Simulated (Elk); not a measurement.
# LiRu (P4/mmm) in Elk: further runs, part 2 of 2

Elk 11.2.3 (patched build).

### Step 5. Band structure, WC

The input, elk.in:

```
tasks
  0
  21

xctype
  26

rgkmax
  10.0

gmaxvr
  20.0

lmaxapw
  10

lmaxo
  10

nrmtscf
  1.5

nxlo
  2

lorbcnd
  .true.

nempty
  8

epspot
  1e-06

epsengy
  1e-05

maxscl
  120

stype
  3

swidth
  0.001837466

tforce
  .true.

plot1d
  8 80
  0.0 0.0 0.0
  0.0 0.5 0.0
  0.5 0.5 0.0
  0.0 0.0 0.0
  0.0 0.0 0.5
  0.0 0.5 0.5
  0.5 0.5 0.5
  0.0 0.0 0.5

sppath
  './'

avec
  6.52203067118 0.00000000000 0.00000000000
  0.00000000000 6.52203067118 0.00000000000
  0.00000000000 0.00000000000 4.46653777090

atoms
  2
  'Li.in'
  1
  0.5000000000 0.5000000000 0.0000000000   0.000 0.000 0.000
  'Ru.in'
  1
  0.0000000000 0.0000000000 0.0000000000   0.000 0.000 0.000

ngridk
  6 6 9
```

The input, Li.in:

```
 'Li'                                       : spsymb
 'lithium'                                  : spname
  -3.00000                                  : spzn
   12652.66898                              : spmass
  0.115470E-05    1.4400    55.0825    300    : rminsp, rmt, rmaxsp, nrmt
   2                                        : nstsp
   1   0   1   2.00000  F                   : nsp, lsp, ksp, occsp, spcore
   2   0   1   1.00000  F
   1                                        : apword
    0.1500   0  F                           : apwe0, apwdm, apwve
   0                                        : nlx
   3                                        : nlorb
   0   2                                    : lorbl, lorbord
    0.1500   0  F                           : lorbe0, lorbdm, lorbve
    0.1500   1  F
   1   2                                    : lorbl, lorbord
    0.1500   0  F                           : lorbe0, lorbdm, lorbve
    0.1500   1  F
   0   2                                    : lorbl, lorbord
    0.1500   0  F                           : lorbe0, lorbdm, lorbve
   -1.8784   0  T
```

The input, Ru.in:

```
 'Ru'                                       : spsymb
 'ruthenium'                                : spname
  -44.0000                                  : spzn
   184239.3393                              : spmass
  0.301511E-06    2.0900    45.0592    600    : rminsp, rmt, rmaxsp, nrmt
  15                                        : nstsp
   1   0   1   2.00000  T                   : nsp, lsp, ksp, occsp, spcore
   2   0   1   2.00000  T
   2   1   1   2.00000  T
   2   1   2   4.00000  T
   3   0   1   2.00000  T
   3   1   1   2.00000  T
   3   1   2   4.00000  T
   3   2   2   4.00000  T
   3   2   3   6.00000  T
   4   0   1   2.00000  F
   4   1   1   2.00000  F
   4   1   2   4.00000  F
   4   2   2   4.00000  F
   4   2   3   3.00000  F
   5   0   1   1.00000  F
   1                                        : apword
    0.1500   0  F                           : apwe0, apwdm, apwve
   0                                        : nlx
   6                                        : nlorb
   0   2                                    : lorbl, lorbord
    0.1500   0  F                           : lorbe0, lorbdm, lorbve
    0.1500   1  F
   1   2                                    : lorbl, lorbord
    0.1500   0  F                           : lorbe0, lorbdm, lorbve
    0.1500   1  F
   2   2                                    : lorbl, lorbord
    0.1500   0  F                           : lorbe0, lorbdm, lorbve
    0.1500   1  F
   0   2                                    : lorbl, lorbord
    0.1500   0  F                           : lorbe0, lorbdm, lorbve
   -2.8048   0  T
   1   2                                    : lorbl, lorbord
    0.1500   0  F                           : lorbe0, lorbdm, lorbve
   -1.6670   0  T
   2   2                                    : lorbl, lorbord
    0.1500   0  F                           : lorbe0, lorbdm, lorbve
   -0.1922   0  T
```

Potentials or basis: APW+lo converged.

Started as:

```bash
$ OMP_NUM_THREADS=2 elk
```

INFO.OUT:

```text
┌─────────────────────────┐
│ Elk code version 11.2.3 │
└─────────────────────────┘

All units are atomic (Hartree, Bohr, etc.)

┌─────────────────────────────────────────────────┐
│ Ground-state run starting from atomic densities │
└─────────────────────────────────────────────────┘

Lattice vectors :
   6.522030671       0.000000000       0.000000000
   0.000000000       6.522030671       0.000000000
   0.000000000       0.000000000       4.466537771

Reciprocal lattice vectors :
  0.9633786813       0.000000000       0.000000000
   0.000000000      0.9633786813       0.000000000
   0.000000000       0.000000000       1.406723872

Unit cell volume      :    189.9925994
Brillouin zone volume :    1.305578292

Muffin-tin inner radius fraction :   0.1000000000E-01

Nuclei treated as point charges

Species : 1 (Li)
 parameters loaded from : Li.in
 name : lithium
 nuclear charge    :   -3.000000000
 electronic charge :    3.000000000
 atomic mass :    12652.66898
 muffin-tin radius :    1.440000000
 number of radial points in muffin-tin :    449
 inner part over the whole radius :   0.9954166948E-02
 number on inner part of muffin-tin    :    306
 approximate nuclear radius :   0.4000070961E-04
 number of mesh points to nuclear radius :    124
 atomic positions (lattice), magnetic fields (Cartesian) :
  1 :   0.00000000  0.00000000  0.00000000    0.00000000  0.00000000  0.00000000

Species : 2 (Ru)
 parameters loaded from : Ru.in
 name : ruthenium
 nuclear charge    :   -44.00000000
 electronic charge :    44.00000000
 atomic mass :    184239.3393
 muffin-tin radius :    2.090000000
 number of radial points in muffin-tin :    897
 inner part over the whole radius :   0.9889210118E-02
 number on inner part of muffin-tin    :    641
 approximate nuclear radius :   0.8462081736E-04
 number of mesh points to nuclear radius :    336
 atomic positions (lattice), magnetic fields (Cartesian) :
  1 :   0.50000000  0.50000000  0.00000000    0.00000000  0.00000000  0.00000000

Total number of atoms per unit cell :    2
Total muffin-tin volume :    50.74850442
 ratio of muffin-tin to unit cell volume :   0.2671077957

Spin treatment :
 spin-unpolarised

Number of Bravais lattice symmetries :   16
Number of crystal symmetries         :   16
Crystal has inversion symmetry
[... 135 lines left out ...]
  species : 1 (Li)
   atom 1                    :    2.086604733     (   0.000000000    )
  species : 2 (Ru)
   atom 1                    :    40.84049413     (  0.2305951099E-05)
 total in muffin-tins        :    42.92709886
 total calculated charge     :    47.00000157
 total charge                :    47.00000000
 error                       :   0.1571924841E-05

RMS change in Kohn-Sham potential (target) :    9.586068638     (  0.1000000000E-05)
Absolute change in total energy (target)   :    1.203893304     (  0.1000000000E-04)

[... 15 loops left out; their totals and residuals stand in TOTENERGY.OUT and RMSDVS.OUT ...]

┌──────────────────┐
│ Loop number : 18 │
└──────────────────┘

Energies :
 Fermi                       :     0.31135835809437
 sum of occupied eigenvalues :     -2705.6424669416
 electron kinetic            :      4721.5565963064
 core electron kinetic       :      4583.1363851647
 Coulomb                     :     -9125.1627029617
 Coulomb potential           :     -7250.4531640129
 nuclear-nuclear             :     -476.30143620914
 electron-nuclear            :     -10054.416629336
 Madelung                    :     -5499.9361209552
 xc potential                :     -176.74589923512
 exchange                    :     -132.65464053509
 correlation                 :     -2.3992404972843
 electron entropic           :    -0.42139301272409E-03
 total energy                :     -4538.6604090807
[... 9 lines left out ...]
Charges :
 core                        :    28.00000000
 valence                     :    19.00000000
 interstitial                :    3.635762920
 muffin-tins (core leakage)
  species : 1 (Li)
   atom 1                    :    2.055091462     (   0.000000000    )
  species : 2 (Ru)
   atom 1                    :    41.30914562     (  0.2173830232E-05)
 total in muffin-tins        :    43.36423708
 total calculated charge     :    47.00000049
 total charge                :    47.00000000
 error                       :   0.4924589732E-06

RMS change in Kohn-Sham potential (target) :   0.1525014121E-06 (  0.1000000000E-05)
Absolute change in total energy (target)   :   0.2482434866E-05 (  0.1000000000E-04)

Convergence targets achieved

┌──────────────────┐
│ Loop number : 19 │
└──────────────────┘

Energies :
 Fermi                       :     0.31135835968401
 sum of occupied eigenvalues :     -2705.6424666789
 electron kinetic            :      4721.5565961601
 core electron kinetic       :      4583.1363851597
 Coulomb                     :     -9125.1627026563
 Coulomb potential           :     -7250.4531641090
 nuclear-nuclear             :     -476.30143620914
 electron-nuclear            :     -10054.416628624
 Madelung                    :     -5499.9361206017
 xc potential                :     -176.74589872997
 exchange                    :     -132.65464051876
 correlation                 :     -2.3992404972055
 electron entropic           :    -0.42139301229541E-03
 total energy                :     -4538.6604089051
[... 9 lines left out ...]
Charges :
 core                        :    28.00000000
 valence                     :    19.00000000
 interstitial                :    3.635762930
 muffin-tins (core leakage)
  species : 1 (Li)
   atom 1                    :    2.055091462     (   0.000000000    )
  species : 2 (Ru)
   atom 1                    :    41.30914561     (  0.2173830037E-05)
 total in muffin-tins        :    43.36423707
 total calculated charge     :    47.00000049
 total charge                :    47.00000000
 error                       :   0.4924592858E-06

┌──────────────────────────────┐
│ Self-consistent loop stopped │
└──────────────────────────────┘

Wrote STATE.OUT

Warning : forces can be off the total's slope at a low rgkmax or by a GGA

Forces :
 species :    1 (Li)
  atom :    1
   Hellmann-Feynman          :     0.00000000    0.00000000    0.00000000
   IBS                       :    -0.00000000   -0.00000000    0.00000000
   total force               :     0.00000000    0.00000000    0.00000000
   total magnitude           :     0.00000000
 species :    2 (Ru)
  atom :    1
   Hellmann-Feynman          :    -0.00000000    0.00000000    0.00000000
   IBS                       :     0.00000000   -0.00000000    0.00000000
   total force               :     0.00000000   -0.00000000    0.00000000
   total magnitude           :     0.00000000
```

stdout:

```text
┌─────────────────────────────────┐
│ Elk code version 11.2.3 started │
└─────────────────────────────────┘

Info(readinput): the functional depends on the density's gradient
 twice the muffin-tin radial points are taken where nrmtscf is not given

┌──────────────────┐
│ Current task : 0 │
└──────────────────┘

Info(findsymcrys): atomic basis shift (lattice) :
  0.5000000000      0.5000000000       0.000000000
See GEOMETRY.OUT for new atomic positions

┌───────────────────┐
│ Current task : 21 │
└───────────────────┘

Info(bandstr):
 Band structure plot written to BAND_Sss_Aaaaa.OUT
 for all species and atoms

 Columns in the file are :
  distance, eigenvalue, total atomic character, l character (l = 0...3)

 Fermi energy is at zero in plot

 Vertex location lines written to BANDLINES.OUT

┌──────────────────┐
│ Elk code stopped │
└──────────────────┘
```

Run time: 2.4 min. Hardware: 2 threads of Arm Neoverse V2, shared host; peak memory 0.24 GiB.

What came out:

```
Free energy                          : -123503.2414 eV
Band gap along the path              : none (metal or under the smearing width)
Density of states at the Fermi level : 1.37 states/eV per cell
```

Levels at the corners of the path, in eV from the Fermi level:
| point | band 6 | band 7 | band 8 | band 9 | band 10 | band 11 | band 12 | band 13 |
| --- | --- | --- | --- | --- | --- | --- | --- | --- |
| Γ | -5.56 | -4.44 | -2.83 | -0.84 | 1.61 | 1.61 | 5.10 | 5.10 |
| X | -5.09 | -3.89 | -2.01 | -0.91 | 0.52 | 1.38 | 1.63 | 10.15 |
| M | -4.94 | -2.77 | -0.22 | -0.22 | -0.04 | 1.42 | 1.42 | 2.87 |
| Γ | -5.56 | -4.44 | -2.83 | -0.84 | 1.61 | 1.61 | 5.10 | 5.10 |
| Z | -3.16 | -3.16 | -1.17 | -0.90 | 0.07 | 0.09 | 8.60 | 10.60 |
| R | -4.50 | -3.03 | -1.32 | -0.63 | 1.33 | 4.19 | 5.49 | 6.43 |
| A | -4.05 | -4.05 | -0.82 | 0.70 | 2.17 | 4.14 | 5.70 | 5.70 |
| Z | -3.16 | -3.16 | -1.17 | -0.90 | 0.07 | 0.09 | 8.60 | 10.60 |

### Step 6. Band structure, AM05

elk.in, as its differences from that of step 5:

```diff
@@ -3,5 +3,8 @@
   21
+  33
+  43
+  53
 
 xctype
-  26
+  30
 
@@ -60,2 +63,12 @@
 
+plot3d
+  0 0 0
+  1 0 0
+  0 1 0
+  0 0 1
+  18 18 12
+
+tshift
+  .false.
+
 sppath
```

Li.in is that of step 5.

Ru.in is that of step 5.

Potentials or basis: APW+lo converged.

Started as:

```bash
$ OMP_NUM_THREADS=2 elk
```

INFO.OUT:

```text
┌─────────────────────────┐
│ Elk code version 11.2.3 │
└─────────────────────────┘

All units are atomic (Hartree, Bohr, etc.)

┌─────────────────────────────────────────────────┐
│ Ground-state run starting from atomic densities │
└─────────────────────────────────────────────────┘

Lattice vectors :
   6.522030671       0.000000000       0.000000000
   0.000000000       6.522030671       0.000000000
   0.000000000       0.000000000       4.466537771

Reciprocal lattice vectors :
  0.9633786813       0.000000000       0.000000000
   0.000000000      0.9633786813       0.000000000
   0.000000000       0.000000000       1.406723872

Unit cell volume      :    189.9925994
Brillouin zone volume :    1.305578292

Muffin-tin inner radius fraction :   0.1000000000E-01

Nuclei treated as point charges

Species : 1 (Li)
 parameters loaded from : Li.in
 name : lithium
 nuclear charge    :   -3.000000000
[... 241 lines left out ...]
 Coulomb                     :     -9120.3399622496
 Coulomb potential           :     -7246.0962031851
 nuclear-nuclear             :     -476.30143620914
 electron-nuclear            :     -10049.123757241
 Madelung                    :     -5497.2918606570
 xc potential                :     -173.61766381513
 exchange                    :     -127.32039328475
 correlation                 :     -3.9996870439654
 electron entropic           :    -0.44435951754009E-03
 total energy                :     -4534.9833622998
[... 9 lines left out ...]
Charges :
 core                        :    28.00000000
 valence                     :    19.00000000
 interstitial                :    3.635827684
 muffin-tins (core leakage)
  species : 1 (Li)
   atom 1                    :    2.053940218     (   0.000000000    )
  species : 2 (Ru)
   atom 1                    :    41.31023210     (  0.2176238656E-05)
 total in muffin-tins        :    43.36417232
 total calculated charge     :    47.00000046
 total charge                :    47.00000000
 error                       :   0.4593266070E-06

┌──────────────────────────────┐
│ Self-consistent loop stopped │
└──────────────────────────────┘

Wrote STATE.OUT

Warning : forces can be off the total's slope at a low rgkmax or by a GGA

Forces :
 species :    1 (Li)
  atom :    1
   Hellmann-Feynman          :    -0.00000000    0.00000000    0.00000000
   IBS                       :     0.00000000    0.00000000    0.00000000
   total force               :     0.00000000    0.00000000    0.00000000
   total magnitude           :     0.00000000
 species :    2 (Ru)
  atom :    1
   Hellmann-Feynman          :    -0.00000000    0.00000000    0.00000000
   IBS                       :     0.00000000    0.00000000    0.00000000
   total force               :     0.00000000    0.00000000    0.00000000
   total magnitude           :     0.00000000
```

BANDLINES.OUT:

```text
0.000000000      -4.609467909
   0.000000000       3.210878481

  0.4816893406      -4.609467909
  0.4816893406       3.210878481

  0.9633786813      -4.609467909
  0.9633786813       3.210878481

   1.644590280      -4.609467909
   1.644590280       3.210878481

   2.347952216      -4.609467909
   2.347952216       3.210878481

   2.829641556      -4.609467909
   2.829641556       3.210878481

   3.311330897      -4.609467909
   3.311330897       3.210878481

   3.992542495      -4.609467909
   3.992542495       3.210878481
```

Run time: 2.4 min. Hardware: 2 threads of Arm Neoverse V2, shared host; peak memory 0.25 GiB.

Results:

```yaml
Free_energy: -123403.1839 eV
Band_gap_along_the_path: none (metal or under the smearing width)
Density_of_states_at_the_Fermi_level: 1.46 states/eV per cell
```

Levels at the corners of the path, in eV from the Fermi level:
```tsv
point	band 5	band 6	band 7	band 8	band 9	band 10	band 11	band 12	band 13	band 14
Γ	-41.78	-5.56	-4.43	-2.84	-0.82	1.59	1.59	5.10	5.10	12.61
X	-41.77	-5.10	-3.88	-2.00	-0.92	0.53	1.36	1.62	10.20	11.21
M	-41.77	-4.95	-2.75	-0.24	-0.24	-0.04	1.41	1.41	2.93	7.81
Γ	-41.78	-5.56	-4.43	-2.84	-0.82	1.59	1.59	5.10	5.10	12.61
Z	-41.84	-3.17	-3.17	-1.17	-0.86	0.00	0.10	8.62	10.61	10.61
R	-41.84	-4.51	-3.04	-1.31	-0.62	1.34	4.16	5.37	6.48	9.28
A	-41.87	-4.06	-4.06	-0.80	0.69	2.19	4.02	5.72	5.72	8.01
Z	-41.84	-3.17	-3.17	-1.17	-0.86	0.00	0.10	8.62	10.61	10.61
```
